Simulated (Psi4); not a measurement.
# SnH3 (SMILES [SnH3]): UCCSD/def2-TZVP (core potential, sweep point 3)

Aim: the vertical ionisation energy of SnH3 at UCCSD/def2-TZVP (core potential, sweep point 3), from 2 runs. 

Program for the calculation: Psi4 1.11.

## Step 1: The molecule

SnH3 has 4 atoms, charge 0, and is taken as a doublet. As SMILES, `[SnH3]`. Geometry: relaxed at PBE0-D4/def2-TZVP.

Bond lengths: Sn1–H2 1.715 Å, Sn1–H3 1.715 Å, Sn1–H4 1.715 Å. Angles: H2–Sn1–H3 109.6°, H2–Sn1–H4 109.6°, H3–Sn1–H4 109.6°.

## Step 2: The energy at UCCSD/def2-TZVP (core potential, sweep point 3)

File calc.inp:

```
memory 1.6 GB

molecule geom {
  0 2
  Sn     0.280200    -0.211600    -0.271700
  H      1.055200     0.011000     1.241700
  H     -1.125000    -1.172200    -0.064000
  H     -0.154900     1.312500    -0.926300
  symmetry c1
}

set {
  basis def2-TZVP
  reference uhf
  puream true
  scf_type pk
  num_frozen_docc 4
  maxiter 150
}

energy('ccsd')
```

Command:

```console
$ psi4 -n 1 calc.inp calc.out
```

calc.out:

```text
[...]
    !!!  WARNING: ECP capability is in beta. Please check occupations closely.  !!!
[...]
  Running in c1 symmetry.
[...]
  Nuclear repulsion =   20.933398960836097
[...]
  Multiplicity = 2
[...]
  Nalpha       = 13
  Nbeta        = 12
[...]
    Number of basis functions: 68
[...]
 WARNING: Atomic UHF is not converging! Try casting from a smaller basis or call Rob at CCMST.
   -------------------------
[...]
   @UHF iter   1:  -214.99474251375375   -1.54115e+00   5.28665e-03 ADIIS/DIIS
[...]
   @UHF iter  13:  -215.04806126295404   -1.27898e-12   4.52267e-09 DIIS
[...]
   @S^2 Observed:                7.538939165E-01
[...]
    Orbital Energies [Eh]
    ---------------------
    Alpha Occupied:
       1A     -5.862839     2A     -4.055370     3A     -4.048293
       4A     -4.048293     5A     -1.319421     6A     -1.319421
       7A     -1.318781     8A     -1.313008     9A     -1.313007
      10A     -0.675721    11A     -0.452112    12A     -0.452108
      13A     -0.316623
    Alpha Virtual:
      14A      0.101345    15A      0.101346    16A      0.121562
      17A      0.181833    18A      0.190518    19A      0.190520
      20A      0.251592    21A      0.270368    22A      0.270368
      23A      0.390830    24A      0.400968    25A      0.400968
[...]
  @UHF Final Energy:  -215.04806126295404
   => Energetics <=
    Nuclear Repulsion Energy =             20.9333989608360973
    One-Electron Energy =                -419.3904036190423312
    Two-Electron Energy =                 183.4089433952522086
    Total Energy =                       -215.0480612629540360
  UHF NO Occupations:
  HONO-2 :   11  A 1.9997879
  HONO-1 :   12  A 1.9986138
[...]
 Multipole Moments:
 ------------------------------------------------------------------------------------
     Multipole            Electronic (a.u.)      Nuclear  (a.u.)        Total (a.u.)
 ------------------------------------------------------------------------------------
 L = 1.  Multiply by 2.5417464519 to convert [e a0] to [Debye]
 Dipole X            :          1.6974611           -1.6005023            0.0969588
 Dipole Y            :         -1.2526215            1.1810334           -0.0715881
 Dipole Z            :         -1.6993721            1.6023052           -0.0970669
 Magnitude           :                                                    0.1547509
[...]
      * MP2 total energy                      = -215.359802080191542
[...]
      * CCSD total energy                     = -215.374561193923086
[...]
```

Wall time 16 s (1 thread of Intel Xeon Platinum 8488C (Sapphire Rapids), shared host); peak memory 0.36 GiB.

## Step 3: The singlet cation

File calc.inp:

```
memory 1600 mb

molecule m {
  1 1
  Sn     0.280200    -0.211600    -0.271700
  H      1.055200     0.011000     1.241700
  H     -1.125000    -1.172200    -0.064000
  H     -0.154900     1.312500    -0.926300
  units angstrom
  symmetry c1
}

set {
  basis def2-TZVP
  puream true
  scf_type pk
  num_frozen_docc 4
}

energy("ccsd")
```

Command:

```console
$ psi4 calc.inp calc.out -n 1
```

calc.out:

```text
[...]
    !!!  WARNING: ECP capability is in beta. Please check occupations closely.  !!!
[...]
  Running in c1 symmetry.
[...]
  Nuclear repulsion =   20.933398960836097
[...]
  Multiplicity = 1
[...]
  Nalpha       = 12
  Nbeta        = 12
[...]
    Number of basis functions: 68
[...]
 WARNING: Atomic UHF is not converging! Try casting from a smaller basis or call Rob at CCMST.
   -------------------------
[...]
   @RHF iter   1:  -214.72409724004888   -1.27051e+00   4.54733e-03 ADIIS/DIIS
[...]
   @RHF iter  10:  -214.75440023039701   -1.32161e-11   9.52898e-09 DIIS
[...]
    Orbital Energies [Eh]
    ---------------------
    Doubly Occupied:
       1A     -6.150651     2A     -4.347082     3A     -4.334676
       4A     -4.334676     5A     -1.612149     6A     -1.608633
       7A     -1.608633     8A     -1.595278     9A     -1.595278
      10A     -0.900648    11A     -0.683302    12A     -0.683297
[...]
  @RHF Final Energy:  -214.75440023039701
   => Energetics <=
    Nuclear Repulsion Energy =             20.9333989608360973
    One-Electron Energy =                -412.4669922781181981
    Two-Electron Energy =                 176.7791930868851011
    Total Energy =                       -214.7544002303970103
[...]
 Multipole Moments:
 ------------------------------------------------------------------------------------
     Multipole            Electronic (a.u.)      Nuclear  (a.u.)        Total (a.u.)
 ------------------------------------------------------------------------------------
 L = 1.  Multiply by 2.5417464519 to convert [e a0] to [Debye]
 Dipole X            :          1.9300332           -1.6005023            0.3295309
 Dipole Y            :         -1.4241933            1.1810334           -0.2431599
 Dipole Z            :         -1.9322103            1.6023052           -0.3299051
 Magnitude           :                                                    0.5258847
[...]
      * MP2 total energy                      = -215.054292293874482
[...]
      * CCSD total energy                     = -215.069880493210718
[...]
```

It took 7.5 s on 1 thread of Intel Xeon Platinum 8488C (Sapphire Rapids), shared host; peak memory 0.36 GiB.

## Step 4: Results

At UCCSD/def2-TZVP (core potential, sweep point 3), 4 core orbitals frozen:

```
                                                                quantity          value
                                              doublet SnH3: total energy  -215.37456 Eh
doublet SnH3: HOMO energy (Hartree–Fock orbitals) (highest over α and β)       -8.62 eV
 doublet SnH3: LUMO energy (Hartree–Fock orbitals) (lowest over α and β)        0.34 eV
               doublet SnH3: correlation energy (4 core orbitals frozen)     -326.5 mEh
                         doublet SnH3: ⟨S²⟩ of the reference determinant          0.754
                                             doublet SnH3: T1 diagnostic          0.022
                                            singlet cation: total energy  -215.06988 Eh
                     singlet cation: HOMO energy (Hartree–Fock orbitals)      -18.59 eV
                     singlet cation: LUMO energy (Hartree–Fock orbitals)       -7.38 eV
                   singlet cation: HOMO–LUMO gap (Hartree–Fock orbitals)       11.21 eV
             singlet cation: correlation energy (4 core orbitals frozen)     -315.5 mEh
                                           singlet cation: T1 diagnostic          0.015
                      vertical ionisation energy (to the singlet cation)       8.291 eV
```

Removing an electron at fixed nuclei costs 8.29 eV (191 kcal/mol). 
